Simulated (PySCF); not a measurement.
**[Lu(COT)2]−: how settings move a single point**

Aim: repeat the single point on relaxed [Lu(COT)2]− with altered settings, some of them bad on purpose. The structure is generated, not taken from experiment.

The runs use PySCF 2.14.0; B3LYP, Lu lcecp-1-SVP with ECP60, C def2-SVP, H def2-SVP; scalar-relativistic core potentials, no spin–orbit coupling.

2 further runs of the same task are left out: 2 for a known fault of the program. Runs told in other sessions of the task aren't counted.

**1. Starting geometry**

33 atoms, charge -1, spin multiplicity 1.

Bond lengths: Lu1–C2 2.665 Å, Lu1–C3 2.665 Å, Lu1–C4 2.665 Å, Lu1–C5 2.665 Å, Lu1–C6 2.665 Å, Lu1–C7 2.665 Å, Lu1–C8 2.665 Å, Lu1–C9 2.665 Å, Lu1–C18 2.665 Å, Lu1–C19 2.665 Å, Lu1–C20 2.665 Å, Lu1–C21 2.665 Å, Lu1–C22 2.665 Å, Lu1–C23 2.665 Å, Lu1–C24 2.665 Å, Lu1–C25 2.665 Å, C2–C3 1.417 Å, C2–C9 1.417 Å and more. Angles: C2–Lu1–C3 30.8°, C2–Lu1–C4 58.8°, C2–Lu1–C5 79.8°, C2–Lu1–C6 88.0°, C2–Lu1–C7 79.8°, C2–Lu1–C8 58.8°, C2–Lu1–C9 30.8°, C2–Lu1–C18 95.7°, C2–Lu1–C19 113.2°, C2–Lu1–C20 139.4°, C2–Lu1–C21 169.7°, C2–Lu1–C22 159.2°, C2–Lu1–C23 129.9°, C2–Lu1–C24 106.0°, C2–Lu1–C25 92.9°, C3–Lu1–C4 30.8°, C3–Lu1–C5 58.8°, C3–Lu1–C6 79.8° and more.

Geometry (Å):

```xyz
33
C16H16Lu
Lu    0.0000    0.0000    0.0000
C     1.7874    0.4805    1.9169
C     0.9241    1.6036    1.9169
C    -0.4805    1.7874    1.9169
C    -1.6036    0.9241    1.9169
C    -1.7874   -0.4805    1.9169
C    -0.9241   -1.6036    1.9169
C     0.4805   -1.7874    1.9169
C     1.6036   -0.9241    1.9169
H     2.8396    0.7633    1.8102
H     1.4682    2.5476    1.8102
H    -0.7633    2.8396    1.8102
H    -2.5476    1.4682    1.8102
H    -2.8396   -0.7633    1.8102
H    -1.4682   -2.5476    1.8102
H     0.7633   -2.8396    1.8102
H     2.5476   -1.4682    1.8102
C     1.7874   -0.4805   -1.9169
C     0.9241   -1.6036   -1.9169
C    -0.4805   -1.7874   -1.9169
C    -1.6036   -0.9241   -1.9169
C    -1.7874    0.4805   -1.9169
C    -0.9241    1.6036   -1.9169
C     0.4805    1.7874   -1.9169
C     1.6036    0.9241   -1.9169
H     2.8396   -0.7633   -1.8102
H     1.4682   -2.5476   -1.8102
H    -0.7633   -2.8396   -1.8102
H    -2.5476   -1.4682   -1.8102
H    -2.8396    0.7633   -1.8102
H    -1.4682    2.5476   -1.8102
H     0.7633    2.8396   -1.8102
H     2.5476    1.4682   -1.8102
```

Formal oxidation states: Lu +3. Ligands: COT is cyclooctatetraene. Each metal's 14 4f electrons lie in its core potential, so multiplicities, spins and levels count the valence alone. An earlier session relaxed this geometry at B3LYP, Lu lcecp-1-SVP with ECP60, C def2-SVP, H def2-SVP (singlet, point group D8).

The sound run used a (50, 194) grid (finer on f atoms), a threshold of 1e-8 and at most 55 cycles, and ended at -658.962829 Eh.

**2. Try 1**

Contents of run.py (the lines that set the calculation):

```python
mol = gto.M(atom='''
Lu     0.00000     0.00000     0.00000
C      1.78737     0.48047     1.91688
C      0.92412     1.60361     1.91688
C     -0.48047     1.78737     1.91688
C     -1.60361     0.92412     1.91688
C     -1.78737    -0.48047     1.91688
C     -0.92412    -1.60361     1.91688
C      0.48047    -1.78737     1.91688
C      1.60361    -0.92412     1.91688
H      2.83956     0.76326     1.81018
H      1.46816     2.54758     1.81018
H     -0.76326     2.83956     1.81018
H     -2.54758     1.46816     1.81018
H     -2.83956    -0.76326     1.81018
H     -1.46816    -2.54758     1.81018
H      0.76326    -2.83956     1.81018
H      2.54758    -1.46816     1.81018
C      1.78737    -0.48047    -1.91688
C      0.92412    -1.60361    -1.91688
C     -0.48047    -1.78737    -1.91688
C     -1.60361    -0.92412    -1.91688
C     -1.78737     0.48047    -1.91688
C     -0.92412     1.60361    -1.91688
C      0.48047     1.78737    -1.91688
C      1.60361     0.92412    -1.91688
H      2.83956    -0.76326    -1.81018
H      1.46816    -2.54758    -1.81018
H     -0.76326    -2.83956    -1.81018
H     -2.54758    -1.46816    -1.81018
H     -2.83956     0.76326    -1.81018
H     -1.46816     2.54758    -1.81018
H      0.76326     2.83956    -1.81018
H      2.54758     1.46816    -1.81018''',
    basis={'Lu': 'lcecp-1-SVP', 'C': 'def2-SVP', 'H': 'def2-SVP'},
    ecp={'Lu': 'lcecp-1-SVP'},
    charge=-1, spin=0)
mf = dft.RKS(mol, xc='B3LYP')
mf.grids.atom_grid = (30, 86)  # f atoms: unpruned
mf = mf.density_fit()  # fitting sets: Lu AutoAux, C def2-universal-JKFIT, H def2-universal-JKFIT
mf.conv_tol = 1e-08; mf.max_cycle = 55
mf.kernel(dm0)  # dm0: free metal ions and neutral atoms
```

Run with:

```sh
> OMP_NUM_THREADS=8 python run.py
```

Log:

```text
init E= -667.78849484605
  HOMO = -0.0371784032097923  LUMO = 0.0658652048704358  gap/eV = 2.80396
cycle= 1 E= -658.937788489727  delta_E= 8.85  |g|= 0.31  |ddm|= 8.08
  HOMO = -0.00512352882042936  LUMO = 0.135003953162459  gap/eV = 3.81306
cycle= 2 E= -658.935277015039  delta_E= 0.00251  |g|= 0.298  |ddm|= 1.69
  HOMO = -0.0248670836140223  LUMO = 0.105791032041761  gap/eV = 3.55539
cycle= 3 E= -658.960172601371  delta_E= -0.0249  |g|= 0.0855  |ddm|= 0.835
  HOMO = -0.0237075309149466  LUMO = 0.115730998012253  gap/eV = 3.79432
cycle= 4 E= -658.962320980512  delta_E= -0.00215  |g|= 0.0128  |ddm|= 0.168
  HOMO = -0.0231097153558705  LUMO = 0.115094915983958  gap/eV = 3.76074
cycle= 5 E= -658.962367492355  delta_E= -4.65e-05  |g|= 0.00172  |ddm|= 0.0265
  HOMO = -0.023224652237435  LUMO = 0.115177955379865  gap/eV = 3.76613
cycle= 6 E= -658.962368249191  delta_E= -7.57e-07  |g|= 0.000918  |ddm|= 0.00331
  HOMO = -0.0231465472937419  LUMO = 0.115223353783614  gap/eV = 3.76524
cycle= 7 E= -658.962368483463  delta_E= -2.34e-07  |g|= 6.92e-05  |ddm|= 0.00146
  HOMO = -0.0231520199818848  LUMO = 0.115214067817917  gap/eV = 3.76513
cycle= 8 E= -658.962368485104  delta_E= -1.64e-09  |g|= 3.63e-06  |ddm|= 0.000157
  HOMO = -0.0231514925170528  LUMO = 0.115214786629478  gap/eV = 3.76514
Extra cycle  E= -658.96236848511  delta_E= -5.46e-12  |g|= 2.65e-06  |ddm|= 1.01e-05
converged SCF energy = -658.96236848511
```

It took 36 s on 8 threads of Arm Neoverse V1, shared host.

Changed: the integration grid, to (30, 86). It converges in 8 cycles, +0.013 eV from the sound run, with a largest force component of 0.05 eV/Å. The setting is unsound, so these numbers aren't the compound's.

**3. Try 2**

run.py (the lines that set the calculation): that of step 2 with these lines changed.

```diff
@@ -26,3 +26,3 @@
 C      1.60361     0.92412    -1.91688
-H      2.83956    -0.76326    -1.81018
+H      0.65790    -0.17684    -0.41940
 H      1.46816    -2.54758    -1.81018
@@ -38,5 +38,5 @@
 mf = dft.RKS(mol, xc='B3LYP')
-mf.grids.atom_grid = (30, 86)  # f atoms: unpruned
+mf.grids.atom_grid = (50, 194)  # f atoms: unpruned, at least (60, 302)
 mf = mf.density_fit()  # fitting sets: Lu AutoAux, C def2-universal-JKFIT, H def2-universal-JKFIT
-mf.conv_tol = 1e-08; mf.max_cycle = 55
+mf.conv_tol = 1e-08; mf.max_cycle = 65
 mf.kernel(dm0)  # dm0: free metal ions and neutral atoms
```

Run with:

```sh
> OMP_NUM_THREADS=8 python run.py
```

Log:

```text
init E= -667.416243827309
  HOMO = -0.0357770928358141  LUMO = -0.00693007464532513  gap/eV = 0.78497
cycle= 1 E= -657.667245346991  delta_E= 9.75  |g|= 0.478  |ddm|= 8.36
  HOMO = 0.04369282524938  LUMO = 0.124445452991209  gap/eV = 2.19739
cycle= 2 E= -657.466319112707  delta_E= 0.201  |g|= 0.88  |ddm|=  3.2
  HOMO = -0.00417246429836027  LUMO = 0.0458202157335226  gap/eV = 1.36037
cycle= 3 E= -657.718348638497  delta_E= -0.252  |g|= 0.237  |ddm|= 2.12
  HOMO = -0.0235289770323515  LUMO = 0.0481843873053833  gap/eV = 1.95142
cycle= 4 E= -657.724236048987  delta_E= -0.00589  |g|= 0.196  |ddm|= 0.822
  HOMO = -0.0166153750122646  LUMO = 0.0483210137524885  gap/eV = 1.76701
cycle= 5 E= -657.735618359735  delta_E= -0.0114  |g|= 0.0533  |ddm|= 0.424
  HOMO = -0.0168373194516587  LUMO = 0.0501278637772664  gap/eV = 1.82222
cycle= 6 E= -657.736344410268  delta_E= -0.000726  |g|= 0.0174  |ddm|= 0.107
  HOMO = -0.0169226033263516  LUMO = 0.0498508328754923  gap/eV = 1.81700
cycle= 7 E= -657.736426824605  delta_E= -8.24e-05  |g|= 0.00564  |ddm|= 0.0388
  HOMO = -0.0168506302014784  LUMO = 0.050057573082352  gap/eV = 1.82066
cycle= 8 E= -657.736435559893  delta_E= -8.74e-06  |g|= 0.0023  |ddm|= 0.0121
  HOMO = -0.0168788281926862  LUMO = 0.0501741514913494  gap/eV = 1.82460
cycle= 9 E= -657.736437214932  delta_E= -1.66e-06  |g|= 0.000615  |ddm|= 0.00479
  HOMO = -0.0169064250741897  LUMO = 0.0501380897019033  gap/eV = 1.82437
cycle= 10 E= -657.736437342949  delta_E= -1.28e-07  |g|= 0.000223  |ddm|= 0.00155
  HOMO = -0.0169089862368796  LUMO = 0.0501349153401609  gap/eV = 1.82436
cycle= 11 E= -657.73643736828  delta_E= -2.53e-08  |g|= 7.17e-05  |ddm|= 0.00089
  HOMO = -0.0169030717443928  LUMO = 0.0501356240223103  gap/eV = 1.82422
cycle= 12 E= -657.736437373186  delta_E= -4.91e-09  |g|= 3.24e-05  |ddm|= 0.000538
  HOMO = -0.0169047868034067  LUMO = 0.0501365663756097  gap/eV = 1.82429
Extra cycle  E= -657.7364373733  delta_E= -1.14e-10  |g|= 5.8e-05  |ddm|= 0.000297
converged SCF energy = -657.7364373733
```

Wall time 48 s (8 threads of Arm Neoverse V1, shared host).

Changed: one atom's place (atom 26 put 0.8 Å from the metal); the cycle limit is 65. It converges in 12 cycles, +33.372 eV from the sound run, with a largest force component of 94.06 eV/Å. The setting is unsound, so these numbers aren't the compound's.

**4. Try 3**

run.py (the lines that set the calculation): that of step 3 with these lines changed.

```diff
@@ -26,3 +26,3 @@
 C      1.60361     0.92412    -1.91688
-H      0.65790    -0.17684    -0.41940
+H      2.83956    -0.76326    -1.81018
 H      1.46816    -2.54758    -1.81018
@@ -40,3 +40,3 @@
 mf = mf.density_fit()  # fitting sets: Lu AutoAux, C def2-universal-JKFIT, H def2-universal-JKFIT
-mf.conv_tol = 1e-08; mf.max_cycle = 65
+mf.conv_tol = 0.0001; mf.max_cycle = 55
 mf.kernel(dm0)  # dm0: free metal ions and neutral atoms
```

Run with:

```sh
> OMP_NUM_THREADS=8 python run.py
```

Log:

```text
init E= -667.787108505168
  HOMO = -0.0374790469114941  LUMO = 0.0664340304607123  gap/eV = 2.82762
cycle= 1 E= -658.938369923135  delta_E= 8.85  |g|= 0.309  |ddm|= 8.05
  HOMO = -0.00514810987698556  LUMO = 0.135855974978606  gap/eV = 3.83692
cycle= 2 E= -658.935967881594  delta_E= 0.0024  |g|= 0.297  |ddm|= 1.68
  HOMO = -0.0251039083477367  LUMO = 0.106418857129817  gap/eV = 3.57892
cycle= 3 E= -658.960642820969  delta_E= -0.0247  |g|= 0.0853  |ddm|= 0.833
  HOMO = -0.023926757408183  LUMO = 0.116236758129817  gap/eV = 3.81404
cycle= 4 E= -658.962781584879  delta_E= -0.00214  |g|= 0.0127  |ddm|= 0.167
  HOMO = -0.0233008270213871  LUMO = 0.115626998126471  gap/eV = 3.78042
cycle= 5 E= -658.96282777557  delta_E= -4.62e-05  |g|= 0.00179  |ddm|= 0.0263
  HOMO = -0.0234420297000747  LUMO = 0.115863042078969  gap/eV = 3.79068
Extra cycle  E= -658.962827067487  delta_E= 7.08e-07  |g|= 0.00234  |ddm|= 0.00605
converged SCF energy = -658.962827067487
```

It took 40 s on 8 threads of Arm Neoverse V1, shared host.

Changed: the SCF threshold (0.0001). It converges in 5 cycles, at the sound run's energy within 0.001 eV, with a largest force component of 0.00 eV/Å. The result survives the change.

**5. Try 4**

run.py (the lines that set the calculation): that of step 4 with these lines changed.

```diff
@@ -40,3 +40,3 @@
 mf = mf.density_fit()  # fitting sets: Lu AutoAux, C def2-universal-JKFIT, H def2-universal-JKFIT
-mf.conv_tol = 0.0001; mf.max_cycle = 55
-mf.kernel(dm0)  # dm0: free metal ions and neutral atoms
+mf.conv_tol = 1e-08; mf.max_cycle = 55
+mf.kernel(dm0)  # dm0: smeared density
```

Run with:

```sh
> OMP_NUM_THREADS=8 python run.py
```

Log:

```text
init E= -658.867157643858
  HOMO = -0.0254339050887306  LUMO = 0.111961255476006  gap/eV = 3.73871
cycle= 1 E= -658.961856400046  delta_E= -0.0947  |g|= 0.0546  |ddm|= 1.05
  HOMO = -0.0200537170279429  LUMO = 0.112096869219132  gap/eV = 3.59600
cycle= 2 E= -658.961047729622  delta_E= 0.000809  |g|= 0.0751  |ddm|= 0.189
  HOMO = -0.0226901173973231  LUMO = 0.116375901313047  gap/eV = 3.78418
cycle= 3 E= -658.962815552733  delta_E= -0.00177  |g|= 0.00685  |ddm|= 0.117
  HOMO = -0.0234572944263273  LUMO = 0.11550574641084  gap/eV = 3.78138
cycle= 4 E= -658.962827586497  delta_E= -1.2e-05  |g|= 0.00215  |ddm|= 0.02
  HOMO = -0.0233298446439164  LUMO = 0.115775363771849  gap/eV = 3.78525
cycle= 5 E= -658.962828796746  delta_E= -1.21e-06  |g|= 0.000422  |ddm|= 0.00397
  HOMO = -0.0233519939968308  LUMO = 0.115739141757539  gap/eV = 3.78486
cycle= 6 E= -658.962828845336  delta_E= -4.86e-08  |g|= 4.23e-05  |ddm|= 0.000932
  HOMO = -0.0233517073014335  LUMO = 0.115743273194459  gap/eV = 3.78497
cycle= 7 E= -658.962828845936  delta_E= -6e-10  |g|= 4.99e-06  |ddm|= 0.000106
  HOMO = -0.0233519111675386  LUMO = 0.115742099394179  gap/eV = 3.78494
Extra cycle  E= -658.962828845926  delta_E= 1e-11  |g|= 7.58e-06  |ddm|= 2.82e-05
converged SCF energy = -658.962828845926
```

Run time: 44 s. Hardware: 8 threads of Arm Neoverse V1, shared host.

Changed: the starting guess (smeared density). It converges in 7 cycles, at the sound run's energy within 0.001 eV, with a largest force component of 0.00 eV/Å. The result survives the change.

**6. Try 5**

run.py (the lines that set the calculation): that of step 5 with these lines changed.

```diff
@@ -38,5 +38,5 @@
 mf = dft.RKS(mol, xc='B3LYP')
-mf.grids.atom_grid = (50, 194)  # f atoms: unpruned, at least (60, 302)
+mf.grids.atom_grid = (10, 14)  # f atoms: unpruned
 mf = mf.density_fit()  # fitting sets: Lu AutoAux, C def2-universal-JKFIT, H def2-universal-JKFIT
 mf.conv_tol = 1e-08; mf.max_cycle = 55
-mf.kernel(dm0)  # dm0: smeared density
+mf.kernel(dm0)  # dm0: free metal ions and neutral atoms
```

Run with:

```sh
> OMP_NUM_THREADS=8 python run.py
```

Log:

```text
init E= -668.139511705211
  HOMO = -0.0343580596553377  LUMO = 0.0499539299042606  gap/eV = 2.29425
cycle= 1 E= -659.57336363259  delta_E= 8.57  |g|= 0.351  |ddm|= 10.2
  HOMO = 0.00177283150260266  LUMO = 0.13332427543935  gap/eV = 3.57970
cycle= 2 E= -659.571628520748  delta_E= 0.00174  |g|= 0.34  |ddm|= 2.08
  HOMO = -0.0197833082177628  LUMO = 0.0978925888829867  gap/eV = 3.20212
cycle= 3 E= -659.604172604397  delta_E= -0.0325  |g|= 0.0836  |ddm|= 1.11
  HOMO = -0.0181318265463712  LUMO = 0.108757634723363  gap/eV = 3.45284
cycle= 4 E= -659.60617521656  delta_E= -0.002  |g|= 0.0157  |ddm|= 0.209
  HOMO = -0.017678245182486  LUMO = 0.107817731396647  gap/eV = 3.41492
cycle= 5 E= -659.606241675627  delta_E= -6.65e-05  |g|= 0.00377  |ddm|= 0.0416
  HOMO = -0.0176765612798295  LUMO = 0.108019779588329  gap/eV = 3.42037
cycle= 6 E= -659.606245414215  delta_E= -3.74e-06  |g|= 0.00139  |ddm|= 0.00969
  HOMO = -0.0176279644653405  LUMO = 0.108084391532913  gap/eV = 3.42081
cycle= 7 E= -659.606245998259  delta_E= -5.84e-07  |g|= 0.000227  |ddm|= 0.00552
  HOMO = -0.0176344383961329  LUMO = 0.108061084517002  gap/eV = 3.42035
cycle= 8 E= -659.606246020124  delta_E= -2.19e-08  |g|= 5.39e-05  |ddm|= 0.00162
  HOMO = -0.0176298086056459  LUMO = 0.108064114880717  gap/eV = 3.42031
cycle= 9 E= -659.606246021332  delta_E= -1.21e-09  |g|= 3e-05  |ddm|= 0.00049
  HOMO = -0.0176340167497866  LUMO = 0.108064299668104  gap/eV = 3.42043
Extra cycle  E= -659.606246021221  delta_E= 1.12e-10  |g|= 3.64e-05  |ddm|= 0.000107
converged SCF energy = -659.606246021221
```

Wall time 35 s (8 threads of Arm Neoverse V1, shared host).

Changed: the integration grid, to (10, 14). It converges in 9 cycles, -17.508 eV from the sound run, with a largest force component of 4.25 eV/Å. The setting is unsound, so these numbers aren't the compound's.

**7. Results**

| run | changed | ending | energy change (eV) | cycles | time | usable |
| --- | --- | --- | --- | --- | --- | --- |
| 1 | the integration grid | converged | +0.013 | 8 | 36 s | no |
| 2 | one atom's place | converged | +33.372 | 12 | 48 s | no |
| 3 | the SCF threshold | converged | 0.000 | 5 | 40 s | yes |
| 4 | the starting guess | converged | 0.000 | 7 | 44 s | yes |
| 5 | the integration grid | converged | -17.508 | 9 | 35 s | no |

2 of 5 altered runs give a usable result. 3 ended normally with numbers unfit to quote.
